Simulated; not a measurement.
# CeNi: the cost of one run

Computed with an electronic-structure code (reference: DFT r2SCAN, plane waves, PAW, scalar-relativistic, no spin polarisation, unless a step's input says otherwise).

## 1. The system as given

The structure is cubic, space group Fm-3m (No. 225). The conventional cell has a = 5.194 Å, b = 5.194 Å, c = 5.194 Å, α = 90.00°, β = 90.00°, γ = 90.00°. Ce (site symmetry m-3m) is surrounded by 6 Ni at 2.60 Å. Around Ni (site symmetry m-3m) lie 6 Ce at 2.60 Å.

Coordinates:

```cif
data_structure
_symmetry_space_group_name_H-M 'Fm-3m'
_symmetry_Int_Tables_number 225
_cell_length_a 5.1940
_cell_length_b 5.1940
_cell_length_c 5.1940
_cell_angle_alpha 90.000
_cell_angle_beta 90.000
_cell_angle_gamma 90.000
_cell_volume 140.12
loop_
_atom_site_label
_atom_site_type_symbol
_atom_site_symmetry_multiplicity
_atom_site_Wyckoff_symbol
_atom_site_fract_x
_atom_site_fract_y
_atom_site_fract_z
_atom_site_occupancy
Ce1 Ce 4 a 0.00000 0.00000 0.00000 1
Ni1 Ni 4 b 0.50000 0.00000 0.00000 1
```

## 2. Baseline

The input, input.yaml:

```yaml
crystal:
  lattice:
    - [0.0, 2.596994, 2.596994]
    - [2.596994, 0.0, 2.596994]
    - [2.596994, 2.596994, 0.0]
  atoms:
    - { symbol: Ce, position: [0.0, 0.0, 0.0] }
    - { symbol: Ni, position: [0.5, 0.5, 0.5] }
  symmetry: { tolerance: 0.0003 }
kpoints:
  mp_grid: { grid: [6, 6, 6], shift: [0, 0, 0] }
magnetization:
  spin_polarized: false
scf:
  occupations: { method: gaussian, width: 0.064 }
hamiltonian:
  pseudopotentials: { kind: paw }
  xc: r2scan
basis:
  ecutwfc: 500
output:
  forces: true
  stress: true
  eigenvalues: true
  write_density: true
  write_potential: true
  elf: true
  volumetric_format: npy
relax:
  max_steps: 40
  cell: {}
```

Command:

```
> dft run input.yaml --threads 1 --pin off --max-ram 2560MiB --backend cpu --events-out ev --progress --plain --runs-dir out
```

What time and memory should one allow on 1 thread of Intel Xeon 6975P-C (Granite Rapids), shared host?

About 20 s, with a peak of 0.51 GiB.
